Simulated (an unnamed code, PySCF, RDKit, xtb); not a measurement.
# AlN2H5S: which of the isomers drawn lies lowest?, part 2 of 2

A sample of isomers of AlN2H5S is drawn. Aim: find which of them has the lowest free energy at 298.15 K, then its properties. The sample is small against all isomers, and the most stable one of this formula need not be in it.

xtb, the unnamed code and PySCF; isolated molecules. The steps go on from the part before.

## Step 12: c064a at CCSD(T)/def2-SVP

File input.yaml:

```yaml
basis:
  gaussian: {orbitals: def2-SVP}
crystal:
  periodic: [false, false, false]
  atoms:
    - {symbol: Al, position_ang: [-0.081416, 0.511605, 2.015486]}
    - {symbol: N, position_ang: [-0.611912, -1.185316, 2.084456]}
    - {symbol: N, position_ang: [1.861775, 0.863055, 2.387122]}
    - {symbol: S, position_ang: [0.898786, 1.364611, 3.844949]}
    - {symbol: H, position_ang: [-1.104638, -1.659179, 1.336405]}
    - {symbol: H, position_ang: [-0.562566, -1.782509, 2.901325]}
    - {symbol: H, position_ang: [-0.572928, 1.464768, 0.851479]}
    - {symbol: H, position_ang: [2.366116, 1.648319, 1.975050]}
    - {symbol: H, position_ang: [2.519974, 0.115577, 2.607437]}
magnetization: {spin_polarized: false, initial_magnetization: 0}
correlation: {method: ccsd_t, frozen_orbitals: {Al: 5, "N": 1, H: 0, S: 5}}
```

Command:

```
dft run input.yaml --threads 2 --pin off --max-ram 5220MiB --events-out events.jsonl --progress --plain --runs-dir runs
```

Output, shortened:

```text
Warning: RAYON_NUM_THREADS=2 ignored (pool sized by the plan → 2); use --threads N
Functional definition: HF
  name "HF"
[...]
862 factors; integrals over basis functions are off by at most 1.3e-3 eV
[...]
mean field -20436.74329735 eV, -751.0364636556 hartree, gradient 2.5e-6 eV, S^2 0.000000; 0 other end points of the search recorded, 0 dependent functions left out
12 core orbitals not correlated: weight in the atoms' cores, before any rotation towards them, 1.000 or more for the frozen orbitals, at most 0.000 for the correlated occupied ones
reference -20436.74329735 eV, -751.0364636556 hartree; 12, 12 occupied and 65, 65 virtual orbitals, 862 factors
second order -14.66598785 eV of doubles, -0.00000000 eV of singles
cycle   1  -15.33916441 eV  change   -6.7e-1 eV  update   8.6e-2
[...]
cycle   9  -15.83034026 eV  change   -3.6e-6 eV  update   2.6e-5
perturbative correction -0.43249793 eV, -0.0158940058 hartree
Total energy: -20453.00613555 eV, -751.6341119359 hartree
```

Run time: 2.4 s. Hardware: 2 threads of Intel Xeon 6975P-C (Granite Rapids), shared host.

## Step 13: The ranking

Energies in kcal/mol from c253b; G adds the thermal terms to the CCSD(T)/def2-SVP + MP2/def2-TZVPP - MP2/def2-SVP energy.

```csv
label,SMILES,spin,PBE0-D4/def2-SVP,HF/def2-SVP,MP2/def2-SVP,CCSD(T)/def2-SVP + MP2/def2-TZVPP - MP2/def2-SVP,G,share at equilibrium,T1
c253b,[NH2][Al]([NH2])[SH],singlet,0.0,0.0,0.0,0.0,0.0,100.0 %,0.011
c064a,[NH2][AlH]1[NH2][S]1 ‡,singlet,34.7,39.5,36.8,38.3,40.1,< 0.1 %,0.012
c211b,[NH2][AlH][NH]S,singlet,49.5,50.8,50.7,50.1,48.9,< 0.1 %,0.013
```

‡ marks the bonded skeleton alone, with all bonds drawn single: no Lewis structure was assigned that passes a check against the bond lengths.

Lowest found: c253b, `[NH2][Al]([NH2])[SH]`, a singlet of point group C1. Bond lengths: Al1–N2 1.769 Å, Al1–N3 1.771 Å, Al1–S4 2.197 Å, N2–H5 1.013 Å, N2–H6 1.013 Å, N3–H7 1.013 Å, N3–H8 1.013 Å, S4–H9 1.351 Å. Angles: N2–Al1–N3 122.2°, N2–Al1–S4 117.7°, N3–Al1–S4 120.1°, Al1–N2–H5 125.9°, Al1–N2–H6 124.2°, Al1–N3–H7 125.1°, Al1–N3–H8 125.1°, Al1–S4–H9 93.5°, H5–N2–H6 109.9°, H7–N3–H8 109.8°.

```xyz
9

Al   -0.5808   -2.1731    0.0184
N    -0.4792   -2.2490    1.7829
N    -2.0427   -2.6464   -0.8630
S     1.1833   -1.4553   -1.0762
H    -1.1210   -2.7392    2.3941
H     0.2556   -1.8158    2.3295
H    -2.9487   -2.8146   -0.4415
H    -2.0902   -2.8236   -1.8591
H     0.4686   -1.1239   -2.1740
```

## Step 14: Density, orbitals and dipole (PBE0/def2-TZVPD)

File input.yaml:

```yaml
crystal:
  periodic: [false, false, false]
  atoms:
    - {symbol: Al, position_ang: [-0.580847, -2.173134, 0.018382]}
    - {symbol: "N", position_ang: [-0.479217, -2.249048, 1.782890]}
    - {symbol: "N", position_ang: [-2.042715, -2.646378, -0.862994]}
    - {symbol: S, position_ang: [1.183276, -1.455335, -1.076207]}
    - {symbol: H, position_ang: [-1.121013, -2.739197, 2.394131]}
    - {symbol: H, position_ang: [0.255588, -1.815774, 2.329515]}
    - {symbol: H, position_ang: [-2.948698, -2.814626, -0.441511]}
    - {symbol: H, position_ang: [-2.090160, -2.823594, -1.859082]}
    - {symbol: H, position_ang: [0.468627, -1.123905, -2.173992]}
basis:
  gaussian:
    orbitals: def2-TZVPD
hamiltonian:
  xc: {name: PBE0}
output: {forces: true, orbitals: {seedname: orbitals}}
```

Command:

```
dft run input.yaml --threads 2 --pin off --max-ram 5220MiB --events-out events.jsonl --progress --plain --runs-dir runs
```

Output, shortened:

```text
Warning: RAYON_NUM_THREADS=2 ignored (pool sized by the plan → 2); use --threads N
[... 2 set-up lines as earlier in the session ...]
[...]
1222 factors; their error is unknown
[...]
mean field -20488.81576103 eV, -752.9500913996 hartree, gradient 2.8e-5 eV, S^2 0.000000; 0 other end points of the search recorded, 0 dependent functions left out
[...]
reference -20488.81580799 eV, -752.9500931255 hartree; 24, 24 occupied and 184, 184 virtual orbitals, 1222 factors
[...]
Atom 4 at    -1.121013    -2.739197     2.394131 Å, force     0.164268     0.140256    -0.171197 eV/Å
Atom 5 at     0.255588    -1.815774     2.329515 Å, force    -0.197480    -0.128714    -0.157227 eV/Å
Atom 6 at    -2.948698    -2.814626    -0.441511 Å, force     0.251678     0.033948    -0.106583 eV/Å
Atom 7 at    -2.090160    -2.823594    -1.859082 Å, force     0.029314     0.067903     0.277513 eV/Å
Atom 8 at     0.468627    -1.123905    -2.173992 Å, force     0.086762    -0.064036     0.157207 eV/Å
Dipole moment:    -0.400632    -0.116668     0.101444 e Å
```

Wall time 4.5 s (2 threads of Intel Xeon 6975P-C (Granite Rapids), shared host).

## Step 15: Frequencies after a tight-binding relaxation (GFN2-xTB)

File start.xyz:

```xyz
9
c253b
Al    -0.580847    -2.173134     0.018382
N     -0.479217    -2.249048     1.782890
N     -2.042715    -2.646378    -0.862994
S      1.183276    -1.455335    -1.076207
H     -1.121013    -2.739197     2.394131
H      0.255588    -1.815774     2.329515
H     -2.948698    -2.814626    -0.441511
H     -2.090160    -2.823594    -1.859082
H      0.468627    -1.123905    -2.173992
```

Command:

```
xtb start.xyz --gfn 2 --ohess tight
```

Output, shortened:

```text
[...]
         ::                     SUMMARY                     ::
         :::::::::::::::::::::::::::::::::::::::::::::::::::::
         :: total energy             -12.776824354083 Eh    ::
         :: gradient norm              0.000277883862 Eh/a0 ::
         :: HOMO-LUMO gap              4.025735735586 eV    ::
         ::.................................................::
         :: SCC energy               -12.904149020453 Eh    ::
         :: -> isotropic ES            0.062622417004 Eh    ::
         :: -> anisotropic ES          0.002757791355 Eh    ::
         :: -> anisotropic XC          0.003280759768 Eh    ::
         :: -> dispersion             -0.004371291495 Eh    ::
         :: repulsion energy           0.127324666370 Eh    ::
         :: add. restraining           0.000000000000 Eh    ::
         :: total charge              -0.000000000000 e     ::
         :::::::::::::::::::::::::::::::::::::::::::::::::::::
[...]
          | TOTAL ENERGY              -12.776824354083 Eh   |
          | TOTAL ENTHALPY            -12.711943855879 Eh   |
          | TOTAL FREE ENERGY         -12.753034444152 Eh   |
          | GRADIENT NORM               0.000277878414 Eh/α |
[...]
```

## Step 16: Electronic excitations (TD-CAM-B3LYP/def2-SVPD)

An in-house driver calls PySCF's response routines at TD-CAM-B3LYP/def2-SVPD; it has no typed input.

Output:

```text
coarse grid: 8472 points
cycle   1  E = -752.7961534312  dE =  1.123e-01  |g| = 5.930e-01  |ddm| = 4.691e+00
cycle   2  E = -752.7814776455  dE =  1.468e-02  |g| = 6.781e-01  |ddm| = 1.368e+00
cycle   3  E = -752.8820691549  dE = -1.006e-01  |g| = 4.693e-02  |ddm| = 6.166e-01
cycle   4  E = -752.8826747255  dE = -6.056e-04  |g| = 2.016e-02  |ddm| = 1.335e-01
cycle   5  E = -752.8828053472  dE = -1.306e-04  |g| = 3.012e-03  |ddm| = 4.122e-02
cycle   6  E = -752.8828090320  dE = -3.685e-06  |g| = 7.264e-04  |ddm| = 8.557e-03
final grid: 72480 points
cycle   7  E = -752.9613101902  dE = -1.008e-05  |g| = 3.136e-03  |ddm| = 3.532e-02
cycle   8  E = -752.9613093359  dE =  8.542e-07  |g| = 3.804e-03  |ddm| = 6.193e-03
cycle   9  E = -752.9613123793  dE = -3.043e-06  |g| = 1.023e-04  |ddm| = 3.075e-03
cycle  10  E = -752.9613123839  dE = -4.650e-09  |g| = 5.864e-05  |ddm| = 3.645e-04
cycle  11  E = -752.9613123850  dE = -1.053e-09  |g| = 1.433e-05  |ddm| = 1.478e-04
cycle  12  E = -752.9613123851  dE = -6.958e-11  |g| = 6.751e-06  |ddm| = 2.587e-05
converged SCF energy = -752.9613123851

Static polarisability (au): isotropic 63.327, principal 54.903 64.036 71.042

Singlet excitations
state   eV       nm        f      main configurations
  1   5.7097    217.1   0.00785   H-1->L 0.90
  2   5.7390    216.0   0.01011   H->L 0.83
  3   6.3475    195.3   0.04677   H->L+1 0.30, H-2->L 0.21, H->L+4 0.18
  4   6.6286    187.0   0.16344   H-2->L 0.50, H->L+4 0.16, H->L+2 0.13
  5   7.1358    173.7   0.02239   H->L+3 0.28, H->L+2 0.21, H->L+4 0.18
  6   7.3018    169.8   0.07180   H-1->L+1 0.31, H-3->L 0.18, H-1->L+2 0.14
  7   7.3783    168.0   0.00611   H-1->L+4 0.23, H-1->L+1 0.18, H-1->L+5 0.11
  8   7.4165    167.2   0.14458   H-1->L+3 0.42, H-3->L 0.21, H-1->L+4 0.08

Triplet excitations (Tamm-Dancoff, eV): 5.3977 5.4314 5.8612
```

The roots found:

```
excited state  energy (eV)  strength
            1        5.710    0.0078
            2        5.739    0.0101
            3        6.348    0.0468
            4        6.629    0.1634
            5        7.136    0.0224
            6        7.302    0.0718
            7        7.378    0.0061
            8        7.417    0.1446
```

## Step 17: NMR shieldings (GIAO PBE0/pcSseg-1)

An in-house driver calls PySCF's response routines at GIAO PBE0/pcSseg-1; it has no typed input.

Output:

```text
coarse grid: 8472 points
cycle   1  E = -752.7216098301  dE =  1.649e-01  |g| = 6.506e-01  |ddm| = 2.704e+00
cycle   2  E = -752.6427362677  dE =  7.887e-02  |g| = 8.917e-01  |ddm| = 1.038e+00
cycle   3  E = -752.8161721213  dE = -1.734e-01  |g| = 6.252e-02  |ddm| = 6.020e-01
cycle   4  E = -752.8171791302  dE = -1.007e-03  |g| = 2.475e-02  |ddm| = 9.479e-02
cycle   5  E = -752.8173171362  dE = -1.380e-04  |g| = 2.982e-03  |ddm| = 2.707e-02
cycle   6  E = -752.8173187704  dE = -1.634e-06  |g| = 1.372e-03  |ddm| = 4.263e-03
final grid: 72480 points
cycle   7  E = -752.8353416982  dE = -1.098e-05  |g| = 8.201e-03  |ddm| = 1.492e-02
cycle   8  E = -752.8353263962  dE =  1.530e-05  |g| = 1.179e-02  |ddm| = 1.294e-02
cycle   9  E = -752.8353558968  dE = -2.950e-05  |g| = 4.366e-04  |ddm| = 7.539e-03
cycle  10  E = -752.8353559289  dE = -3.216e-08  |g| = 1.202e-04  |ddm| = 4.869e-04
cycle  11  E = -752.8353559319  dE = -2.971e-09  |g| = 5.192e-05  |ddm| = 1.395e-04
cycle  12  E = -752.8353559325  dE = -5.451e-10  |g| = 1.458e-05  |ddm| = 3.846e-05
converged SCF energy = -752.8353559325

GIAO shielding tensors (ppm)
atom      isotropic    diamagn.    paramagn.     s11        s22        s33       span
  0 Al     394.664     798.160    -403.496    361.793    403.181    419.019     57.226
  1 N      253.012     317.518     -64.506    230.059    248.573    280.402     50.343
  2 N      253.405     317.124     -63.719    226.482    252.156    281.578     55.097
  3 S      797.534    1059.285    -261.751    730.651    746.978    914.974    184.323
  4 H       31.016      29.337       1.679     23.783     26.496     42.768     18.985
  5 H       30.878      31.938      -1.060     23.687     27.461     41.485     17.798
  6 H       31.054      29.622       1.432     23.742     26.530     42.891     19.149
  7 H       31.214      29.928       1.286     24.103     27.786     41.752     17.649
  8 H       31.481      31.627      -0.146     23.522     28.208     42.712     19.190
```

Isotropic shieldings (absolute, not shifts):

```
atoms  shielding (ppm)
  Al1            394.7
   N2            253.0
   N3            253.4
   S4            797.5
   H5            31.02
   H6            30.88
   H7            31.05
   H8            31.21
   H9            31.48
```

## Step 18: The cation at the same geometry (PBE0/def2-TZVPD)

input.yaml, as its differences from that of step 14:

```diff
@@ -5,3 +5,3 @@
     - {symbol: "N", position_ang: [-0.479217, -2.249048, 1.782890]}
-    - {symbol: "N", position_ang: [-2.042715, -2.646378, -0.862994]}
+    - {symbol: N, position_ang: [-2.042715, -2.646378, -0.862994]}
     - {symbol: S, position_ang: [1.183276, -1.455335, -1.076207]}
@@ -15,4 +15,7 @@
     orbitals: def2-TZVPD
+total_charge: 1
+magnetization:
+  spin_polarized: true
+  initial_magnetization: 1
 hamiltonian:
-  xc: {name: PBE0}
-output: {forces: true, orbitals: {seedname: orbitals}}
+  xc: pbe0
```

Command:

```
dft run input.yaml --threads 2 --pin off --max-ram 5220MiB --events-out events.jsonl --progress --plain --runs-dir runs
```

Output, shortened:

```text
Warning: RAYON_NUM_THREADS=2 ignored (pool sized by the plan → 2); use --threads N
[... 2 set-up lines as earlier in the session ...]
[...]
1222 factors; their error is unknown
[...]
mean field -20479.67848541 eV, -752.6143027141 hartree, gradient 9.4e-6 eV, S^2 0.765615; 8 other end points of the search recorded, 0 dependent functions left out
reference -20479.67852398 eV, -752.6143041317 hartree; 24, 23 occupied and 184, 185 virtual orbitals, 1222 factors
Total energy: -20479.67852398 eV, -752.6143041317 hartree
```

It took 21 s on 2 threads of Intel Xeon 6975P-C (Granite Rapids), shared host; peak memory 0.68 GiB.

Difference from the parent: 9.14 eV.

## Step 19: The anion at the same geometry (PBE0/def2-TZVPD)

input.yaml, as its differences from that of step 18:

```diff
@@ -15,3 +15,3 @@
     orbitals: def2-TZVPD
-total_charge: 1
+total_charge: -1
 magnetization:
@@ -20,2 +20,4 @@
 hamiltonian:
-  xc: pbe0
+  xc: {name: PBE0}
+scf:
+  lower_state_search: "off"
```

Command:

```
dft run input.yaml --threads 2 --pin off --max-ram 5220MiB --events-out events.jsonl --progress --plain --runs-dir runs
```

Output, shortened:

```text
Warning: RAYON_NUM_THREADS=2 ignored (pool sized by the plan → 2); use --threads N
[... 2 set-up lines as earlier in the session ...]
[...]
1222 factors; their error is unknown
[...]
mean field -20488.46759221 eV, -752.9372964317 hartree, gradient 3.6e-6 eV, S^2 0.750634; 0 other end points of the search recorded, 0 dependent functions left out
reference -20488.46762593 eV, -752.9372976708 hartree; 25, 24 occupied and 183, 184 virtual orbitals, 1222 factors
Total energy: -20488.46762593 eV, -752.9372976708 hartree
Checks for a lower state left out: stability, starts, cluster_reference, orbital_swaps, neighbouring_geometries, increment
```

It took 4.8 s on 2 threads of Intel Xeon 6975P-C (Granite Rapids), shared host; peak memory 0.61 GiB.

Parent less the species with the added electron: -0.35 eV. The extra electron isn't bound at this geometry, so the number measures the basis, not the molecule.

## Step 20: The triplet at the same geometry (PBE0/def2-TZVPD)

File input.yaml:

```yaml
basis:
  gaussian:
    orbitals: def2-TZVPD
crystal:
  periodic: [false, false, false]
  atoms:
    - symbol: Al
      position_ang: [-0.580847, -2.173134, 0.018382]
    - symbol: N
      position_ang: [-0.479217, -2.249048, 1.782890]
    - symbol: "N"
      position_ang: [-2.042715, -2.646378, -0.862994]
    - symbol: S
      position_ang: [1.183276, -1.455335, -1.076207]
    - symbol: H
      position_ang: [-1.121013, -2.739197, 2.394131]
    - symbol: H
      position_ang: [0.255588, -1.815774, 2.329515]
    - symbol: H
      position_ang: [-2.948698, -2.814626, -0.441511]
    - symbol: H
      position_ang: [-2.090160, -2.823594, -1.859082]
    - symbol: H
      position_ang: [0.468627, -1.123905, -2.173992]
magnetization:
  spin_polarized: true
  initial_magnetization: 2
hamiltonian:
  xc: pbe0
```

Command:

```
dft run input.yaml --threads 2 --pin off --max-ram 5220MiB --events-out events.jsonl --progress --plain --runs-dir runs
```

Output, shortened:

```text
Warning: RAYON_NUM_THREADS=2 ignored (pool sized by the plan → 2); use --threads N
[... 2 set-up lines as earlier in the session ...]
[...]
1222 factors; their error is unknown
[...]
mean field -20483.65795109 eV, -752.7605453805 hartree, gradient 6.5e-6 eV, S^2 2.012893; 7 other end points of the search recorded, 0 dependent functions left out
reference -20483.65799772 eV, -752.7605470943 hartree; 25, 23 occupied and 183, 185 virtual orbitals, 1222 factors
Total energy: -20483.65799772 eV, -752.7605470943 hartree
```

Run time: 26 s. Hardware: 2 threads of Intel Xeon 6975P-C (Granite Rapids), shared host; peak memory 0.92 GiB.

It lies 5.16 eV above the singlet.

## Step 21: Stability of the closed-shell solution (PBE0/def2-SVP)

File geometry.xyz:

```xyz
9
AlH5N2S
Al    -0.580847    -2.173134     0.018382
N     -0.479217    -2.249048     1.782890
N     -2.042715    -2.646378    -0.862994
S      1.183276    -1.455335    -1.076207
H     -1.121013    -2.739197     2.394131
H      0.255588    -1.815774     2.329515
H     -2.948698    -2.814626    -0.441511
H     -2.090160    -2.823594    -1.859082
H      0.468627    -1.123905    -2.173992
```

File run.py:

```python
from pyscf import gto, dft

mol = gto.M(
    atom='geometry.xyz',
    verbose=3,
    max_memory=3720,
    basis='def2-svp',
    charge=0,
    spin=0,
)

myscf = dft.RKS(mol, xc='pbe0')
myscf = myscf.density_fit(auxbasis='def2-universal-jkfit')
myscf.grids.level = 3
myscf.max_cycle = 100
myscf.kernel()
if not myscf.converged:
    myscf = myscf.newton().run(myscf.mo_coeff, myscf.mo_occ)

energy = myscf.e_tot
print('Final energy', energy)
mo_i, mo_e, stable_i, stable_e = myscf.stability(internal=True, external=True, return_status=True)
print('stable: internal', stable_i, 'external', stable_e)
```

Command:

```
OMP_NUM_THREADS=2 python run.py
```

Output:

```text
converged SCF energy = -752.585254175087
Final energy -752.5852541750872
<class 'pyscf.df.df_jk.DFRKS'> wavefunction is stable in the internal stability analysis
<class 'pyscf.df.df_jk.DFRKS'> wavefunction is stable in the real -> complex stability analysis
<class 'pyscf.df.df_jk.DFRKS'> wavefunction is stable in the RHF/RKS -> UHF/UKS stability analysis
stable: internal True external True
```

## Step 22: What came out

What follows sums up all 2 parts.

| quantity | value |
| --- | --- |
| lowest structure found | [NH2][Al]([NH2])[SH], singlet, C1 |
| next finalist | [NH2][AlH]1[NH2][S]1 ‡, singlet, 40.1 kcal/mol higher in G |
| share at equilibrium, among the finalists | 100.0 % |
| funnel | 25 starts, 17 minima at GFN2-xTB, 7 screening runs, 1 rescued, 3 relaxed, 3 ranked |
| harmonic wavenumbers, lowest and highest (PBE0-D4/def2-SVP) | 153 and 3719 cm⁻¹ |
| rotational constants, same geometry | 0.194, 0.101, 0.06662 cm⁻¹ |
| dipole moment (PBE0/def2-TZVPD) | 2.06 D |
| HOMO energy (PBE0/def2-TZVPD) | -7.22 eV |
| LUMO energy (PBE0/def2-TZVPD) | -0.64 eV |
| HOMO–LUMO gap (PBE0/def2-TZVPD) | 6.58 eV |
| lowest excitation (TD-CAM-B3LYP/def2-SVPD) | 5.71 eV (f = 0.008) |
| strongest of the states computed, same level | 6.63 eV (f = 0.163) |
| lowest triplet excitation, same level, Tamm-Dancoff | 5.40 eV |
| vertical ionisation energy | 9.14 eV |
| vertical electron affinity | -0.35 eV (unbound: the value depends on the basis) |
| vertical triplet less singlet | +5.16 eV |

The search ends on `[NH2][Al]([NH2])[SH]`. The margin of 40.1 kcal/mol over the next finalist is beyond the usual error of the last level; it says nothing of structures that weren't ranked. PBE0-D4/def2-SVP, HF/def2-SVP and MP2/def2-SVP already put its bonding pattern lowest among the structures in one piece. Lowest found is not proven lowest: the search is finite, and each finalist counts with one conformer. Only 8 drawn patterns were tried, so whole families of isomers are missing, and the result ranks this sample alone. The lowest isomer need not be the one that is made and kept in a bottle, which depends on barriers.

‡ marks the bonded skeleton alone, with all bonds drawn single: no Lewis structure was assigned that passes a check against the bond lengths.
